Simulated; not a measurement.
# Cl2GeH2: molecular dynamics

Purpose: to follow the molecule's vibrations and see whether its bonds hold. The start is relaxed first. Runs: 150 steps of 0.5 fs under a Nosé-Hoover thermostat at 500 K; 150 steps of 0.25 fs at constant energy, with velocities drawn for 400 K. SMILES of the start: [Cl][GeH2][Cl].

Program: an electronic-structure code. Level of theory: RHF/def2-SVP. These are calculated values, not measurements.

## Step 1: The system as given

Bond lengths: Ge1–H2 1.550 Å, Ge1–Cl3 2.220 Å, Ge1–Cl4 2.218 Å, Ge1–H5 1.549 Å. Angles: H2–Ge1–Cl3 109.5°, H2–Ge1–Cl4 109.5°, H2–Ge1–H5 109.5°, Cl3–Ge1–Cl4 109.5°, Cl3–Ge1–H5 109.5°, Cl4–Ge1–H5 109.5°.

Structure file:

```xyz
5

Ge    0.0000    0.0000    0.0000
H     0.0000    0.0000    1.5500
Cl    2.0935    0.0000   -0.7393
Cl   -1.0456    1.8115   -0.7393
H    -0.7300   -1.2648   -0.5162
```

## Step 2: Preparing the start

Input file input.yaml:

```yaml
crystal:
  periodic: [false, false, false]
  atoms:
    - { symbol: Ge, position_ang: [0.0, 0.0, 0.0] }
    - { symbol: H, position_ang: [0.0, 0.0, 1.55] }
    - { symbol: Cl, position_ang: [2.0935, 0.0, -0.7393] }
    - { symbol: Cl, position_ang: [-1.0456, 1.8115, -0.7393] }
    - { symbol: H, position_ang: [-0.73, -1.2648, -0.5162] }
basis:
  gaussian: { orbitals: def2-SVP }
hamiltonian:
  xc: hf
relax:
  f_tol: 0.02
  max_steps: 40
output:
  orbitals: {}
```

On the command line:

```console
> dft run input.yaml --threads 1 --pin off --max-ram 2048MiB --backend cpu --events-out ev --progress --plain --runs-dir out
```

The log of the run (excerpt; [...] marks lines left out):

```text
Warning: RAYON_NUM_THREADS=1 ignored (pool sized by the plan → 1); use --threads N
[...]
Functional definition: HF
[...]
790 factors; integrals over basis functions are off by at most 2.8e-4 eV
[...]
mean field -81499.66156390 eV, -2995.0573200186 hartree, gradient 2.4e-5 eV, S^2 0.000000; 0 other end points of the search recorded, 0 dependent functions left out
[...]
reference -81499.66156390 eV, -2995.0573200186 hartree; 34, 34 occupied and 44, 44 virtual orbitals, 790 factors
relax step   1: F+E_penalty+E_count = -81499.66156390 eV  Δ(F+E_penalty+E_count) = +0.000e0 eV  max|allowed force component| = 1.146e0 eV/Å  Δτ_max = 0.0000 Å  (32 SCF iters, accepted)
[...]
relax step   4: F+E_penalty+E_count = -81499.78566176 eV  Δ(F+E_penalty+E_count) = -9.947e-4 eV  max|allowed force component| = 3.278e-2 eV/Å  Δτ_max = 0.0119 Å  (33 SCF iters, accepted)
[...]
relax step   5: F+E_penalty+E_count = -81499.78571220 eV  Δ(F+E_penalty+E_count) = -5.044e-5 eV  max|allowed force component| = 6.138e-3 eV/Å  Δτ_max = 0.0011 Å  (24 SCF iters, accepted)
790 factors; integrals over basis functions are off by at most 2.5e-4 eV
mean field -81499.78571220 eV, -2995.0618823844 hartree, gradient 7.2e-6 eV, S^2 0.000000; 1 other end points of the search recorded, 0 dependent functions left out
[...]
reference -81499.78571220 eV, -2995.0618823844 hartree; 34, 34 occupied and 44, 44 virtual orbitals, 790 factors
Total energy: -81499.78571220 eV, -2995.0618823844 hartree
Atom 0 at    -0.009275    -0.016826     0.014035 Å, force     0.003564     0.006138    -0.005007 eV/Å
Atom 1 at     0.028461     0.048905     1.530154 Å, force    -0.000201    -0.000357     0.004412 eV/Å
Atom 2 at     2.017606     0.000402    -0.712732 Å, force    -0.002516     0.000063     0.000849 eV/Å
Atom 3 at    -1.007682     1.747006    -0.713154 Å, force     0.001299    -0.002115     0.000836 eV/Å
Atom 4 at    -0.711212    -1.232786    -0.563103 Å, force    -0.002146    -0.003729    -0.001089 eV/Å
Dipole moment:    -0.193639    -0.335333     0.273746 e Å
```

Wall time 7.8 s (1 thread of Arm Neoverse V2, shared host); peak memory 0.15 GiB.

Relaxation path:

| step | energy from step 1 (eV) | largest force component (eV/Å) |
| --- | --- | --- |
| 1 | 0.0000 | 1.1456 |
| 2 | -0.0993 | 0.3229 |
| 3 | -0.1231 | 0.0730 |
| 4 | -0.1241 | 0.0328 |
| 5 | -0.1241 | 0.0061 |

Step 1 is the start.

After: Bond lengths: Ge1–H2 1.518 Å, Ge1–Cl3 2.153 Å, Ge1–Cl4 2.153 Å, Ge1–H5 1.518 Å. Angles: H2–Ge1–Cl3 108.3°, H2–Ge1–Cl4 108.3°, H2–Ge1–H5 115.2°, Cl3–Ge1–Cl4 108.4°, Cl3–Ge1–H5 108.3°, Cl4–Ge1–H5 108.3°.

## Step 3: Run 1

150 steps of 0.5 fs under a Nosé-Hoover thermostat at 500 K, from the relaxed start.

Input file input.yaml:

```yaml
crystal:
  periodic: [false, false, false]
  atoms:
    - { symbol: Ge, position_ang: [-0.009275, -0.016826, 0.014035] }
    - { symbol: H, position_ang: [0.028461, 0.048905, 1.530154] }
    - { symbol: Cl, position_ang: [2.017606, 0.000402, -0.712732] }
    - { symbol: Cl, position_ang: [-1.007682, 1.747006, -0.713154] }
    - { symbol: H, position_ang: [-0.711212, -1.232786, -0.563103] }
basis:
  gaussian: { orbitals: def2-SVP }
hamiltonian:
  xc: hf
md:
  timestep: 0.5
  n_steps: 150
  ensemble: nvt_nose_hoover
  temperature: 500.0
  initial_velocities: maxwell_boltzmann
  seed: 662266
  nose_hoover: { tau: 50.0, chain_length: 3 }
```

On the command line:

```console
> dft run input.yaml --threads 1 --pin off --max-ram 2048MiB --backend cpu --events-out ev --progress --plain --runs-dir out
```

The log of the run (excerpt; [...] marks lines left out):

```text
Warning: RAYON_NUM_THREADS=1 ignored (pool sized by the plan → 1); use --threads N
[...]
[... 1 set-up line as earlier in the session ...]
[...]
789 factors; integrals over basis functions are off by at most 2.6e-4 eV
[...]
mean field -81499.78572009 eV, -2995.0618826745 hartree, gradient 1.9e-5 eV, S^2 0.000000; 0 other end points of the search recorded, 0 dependent functions left out
[...]
reference -81499.78572009 eV, -2995.0618826745 hartree; 34, 34 occupied and 44, 44 virtual orbitals, 789 factors
md step     0: t =     0.00 fs  T =   500.0 K  F+E_penalty+E_count = -81499.78572009 eV  E_kin = 0.193890 eV  conserved = -81499.59183009 eV  (31 SCF iters)
[...]
md step    19: t =     9.50 fs  T =    57.0 K  F+E_penalty+E_count = -81499.61306716 eV  E_kin = 0.022095 eV  conserved = -81499.59151329 eV  (25 SCF iters)
[...]
md step    38: t =    19.00 fs  T =   420.5 K  F+E_penalty+E_count = -81499.74844480 eV  E_kin = 0.163056 eV  conserved = -81499.59172402 eV  (32 SCF iters)
[...]
md step    57: t =    28.50 fs  T =   130.8 K  F+E_penalty+E_count = -81499.62635929 eV  E_kin = 0.050709 eV  conserved = -81499.59157983 eV  (25 SCF iters)
[...]
md step    74: t =    37.00 fs  T =   385.3 K  F+E_penalty+E_count = -81499.71441056 eV  E_kin = 0.149408 eV  conserved = -81499.59173627 eV  (33 SCF iters)
md step    75: t =    37.50 fs  T =   394.7 K  F+E_penalty+E_count = -81499.71677090 eV  E_kin = 0.153056 eV  conserved = -81499.59172404 eV  (33 SCF iters)
```

## Step 4: The log goes on: dynamics from the start

Output, continued (excerpt; [...] marks lines left out):

```text
md step    76: t =    38.00 fs  T =   399.9 K  F+E_penalty+E_count = -81499.71746727 eV  E_kin = 0.155086 eV  conserved = -81499.59170283 eV  (33 SCF iters)
[...]
md step    94: t =    47.00 fs  T =   208.3 K  F+E_penalty+E_count = -81499.62130336 eV  E_kin = 0.080776 eV  conserved = -81499.59146692 eV  (26 SCF iters)
[...]
md step   112: t =    56.00 fs  T =   436.2 K  F+E_penalty+E_count = -81499.68440399 eV  E_kin = 0.169138 eV  conserved = -81499.59165940 eV  (32 SCF iters)
[...]
md step   130: t =    65.00 fs  T =   231.1 K  F+E_penalty+E_count = -81499.57602336 eV  E_kin = 0.089629 eV  conserved = -81499.59147016 eV  (26 SCF iters)
[...]
md step   148: t =    74.00 fs  T =   623.0 K  F+E_penalty+E_count = -81499.68881759 eV  E_kin = 0.241599 eV  conserved = -81499.59159383 eV  (33 SCF iters)
[...]
md step   149: t =    74.50 fs  T =   615.0 K  F+E_penalty+E_count = -81499.68288771 eV  E_kin = 0.238493 eV  conserved = -81499.59156161 eV  (33 SCF iters)
[...]
md step   150: t =    75.00 fs  T =   605.0 K  F+E_penalty+E_count = -81499.67625329 eV  E_kin = 0.234594 eV  conserved = -81499.59153524 eV  (32 SCF iters)
Total energy: -81499.67625329 eV, -2995.0578598438 hartree
Atom 0 at    -0.003514    -0.004202     0.001263 Å, force    -0.264106    -0.631747    -0.309124 eV/Å
Atom 1 at     0.260405     0.084456     1.491945 Å, force    -0.518429    -0.076381     0.115096 eV/Å
Atom 2 at     2.033733    -0.026344    -0.696330 Å, force     0.013180    -0.030314    -0.388429 eV/Å
Atom 3 at    -1.038736     1.745957    -0.701246 Å, force     0.084830     0.107011     0.044209 eV/Å
Atom 4 at    -0.833303    -1.200449    -0.600243 Å, force     0.684525     0.631430     0.538247 eV/Å
Dipole moment:    -0.214526    -0.323579     0.269224 e Å
```

It took 3.1 min on 1 thread of Arm Neoverse V2, shared host; peak memory 0.15 GiB.

## Step 5: Frames and traces

The trajectory, every 11 steps (energies from step 0):

| time (fs) | T (K) | potential energy change (meV/atom) | conserved energy change (meV/atom) |
| --- | --- | --- | --- |
| 0.0 | 500 | 0.0 | 0.00 |
| 5.5 | 230 | 21.0 | 0.04 |
| 11.0 | 59 | 34.4 | 0.07 |
| 16.5 | 356 | 11.9 | 0.02 |
| 22.0 | 389 | 10.7 | 0.02 |
| 27.5 | 147 | 30.5 | 0.05 |
| 33.0 | 200 | 27.2 | 0.05 |
| 38.5 | 402 | 13.8 | 0.03 |
| 44.0 | 305 | 24.2 | 0.04 |
| 49.5 | 237 | 31.6 | 0.06 |
| 55.0 | 418 | 20.8 | 0.04 |
| 60.5 | 316 | 33.1 | 0.07 |
| 66.0 | 248 | 41.2 | 0.08 |
| 71.5 | 590 | 19.0 | 0.02 |
| 75.0 | 605 | 21.9 | 0.06 |

time (fs), T (K) and a bar:
```
      0.0        500 ########################
      3.5        354 ################
      6.5        175 #######
     10.0         51 
     13.0        152 #####
     16.5        356 #################
     19.5        425 ####################
     23.0        345 ################
     26.0        192 ########
     29.5        123 ####
     32.5        178 #######
     36.0        353 ################
     39.0        401 ###################
     42.5        357 #################
     45.5        246 ###########
     49.0        223 #########
     52.0        325 ###############
     55.5        429 ####################
     58.5        404 ###################
     62.0        258 ###########
     65.0        231 ##########
     68.5        369 #################
     71.5        590 #############################
     75.0        605 ##############################
```

## Step 6: Snapshots as a file

Extended XYZ, with forces in eV/Å:

```xyz
5
time_fs=9.5 T=57 dE=0.1727
Ge   -0.007   -0.020    0.013   -0.122    1.219   -0.043
H    -0.196    0.310    1.486    0.546   -0.673    0.146
Cl    2.036   -0.010   -0.716   -0.362   -0.040    0.337
Cl   -1.024    1.754   -0.707    0.045    0.081   -0.417
H    -0.715   -1.179   -0.602   -0.107   -0.586   -0.024
5
time_fs=19.0 T=420 dE=0.0373
Ge   -0.008   -0.013    0.010   -0.046   -0.199    0.094
H    -0.031    0.096    1.546    0.137   -0.076   -0.408
Cl    2.046   -0.020   -0.711   -0.444    0.096    0.183
Cl   -1.038    1.761   -0.708    0.215   -0.379   -0.002
H    -0.665   -1.302   -0.543    0.138    0.559    0.134
5
time_fs=28.0 T=138 dE=0.1563
Ge   -0.008   -0.006    0.008    0.692   -0.356   -0.283
H     0.233   -0.161    1.485   -0.412    0.564    0.469
Cl    2.047   -0.029   -0.703   -0.243    0.202   -0.210
Cl   -1.048    1.761   -0.710    0.294   -0.486    0.362
H    -0.647   -1.277   -0.502   -0.331    0.075   -0.338
5
time_fs=37.5 T=395 dE=0.0689
Ge   -0.001   -0.002    0.004    0.247    0.146    0.311
H     0.186   -0.036    1.530   -0.389    0.141   -0.354
Cl    2.041   -0.034   -0.699   -0.123    0.067   -0.189
Cl   -1.051    1.749   -0.705    0.246    0.060    0.220
H    -0.791   -1.112   -0.632    0.018   -0.414    0.012
5
time_fs=47.0 T=208 dE=0.1644
Ge    0.008    0.002   -0.001   -1.212   -0.061   -0.307
H    -0.139    0.212    1.499    0.443   -0.506    0.020
Cl    2.032   -0.037   -0.698    0.020   -0.004    0.105
Cl   -1.050    1.739   -0.694    0.070    0.548   -0.335
H    -0.834   -1.099   -0.697    0.679    0.023    0.517
5
time_fs=56.0 T=436 dE=0.1013
Ge    0.007    0.007   -0.006   -0.466   -0.321    0.297
H    -0.173    0.134    1.487    0.440   -0.097    0.308
Cl    2.023   -0.041   -0.695    0.392    0.259    0.035
Cl   -1.046    1.739   -0.689   -0.050    0.190   -0.430
H    -0.564   -1.288   -0.533   -0.315   -0.031   -0.209
5
time_fs=65.5 T=238 dE=0.2084
Ge    0.000    0.007   -0.007    0.597   -0.786    1.210
H     0.129   -0.043    1.533   -0.304    0.473   -0.376
Cl    2.022   -0.038   -0.692    0.534    0.386   -0.334
Cl   -1.042    1.744   -0.694   -0.045   -0.191   -0.057
H    -0.444   -1.371   -0.439   -0.781    0.117   -0.444
5
time_fs=75.0 T=605 dE=0.1095
Ge   -0.004   -0.004    0.001   -0.264   -0.632   -0.309
H     0.260    0.085    1.492   -0.518   -0.076    0.115
Cl    2.034   -0.026   -0.696    0.013   -0.030   -0.388
Cl   -1.039    1.746   -0.701    0.085    0.107    0.044
H    -0.833   -1.200   -0.600    0.684    0.631    0.538
```

On run 1: Against a set 500 K the second half averages 362 K with a spread of 118 K. In 75 fs the run doesn't reach equilibrium. The conserved energy strays from its start by at most 0.09 meV/atom, 0.4 % of the mean kinetic energy, which is good for a step of 0.5 fs. The bonds all hold.

(Continued in part 2 of 2.)
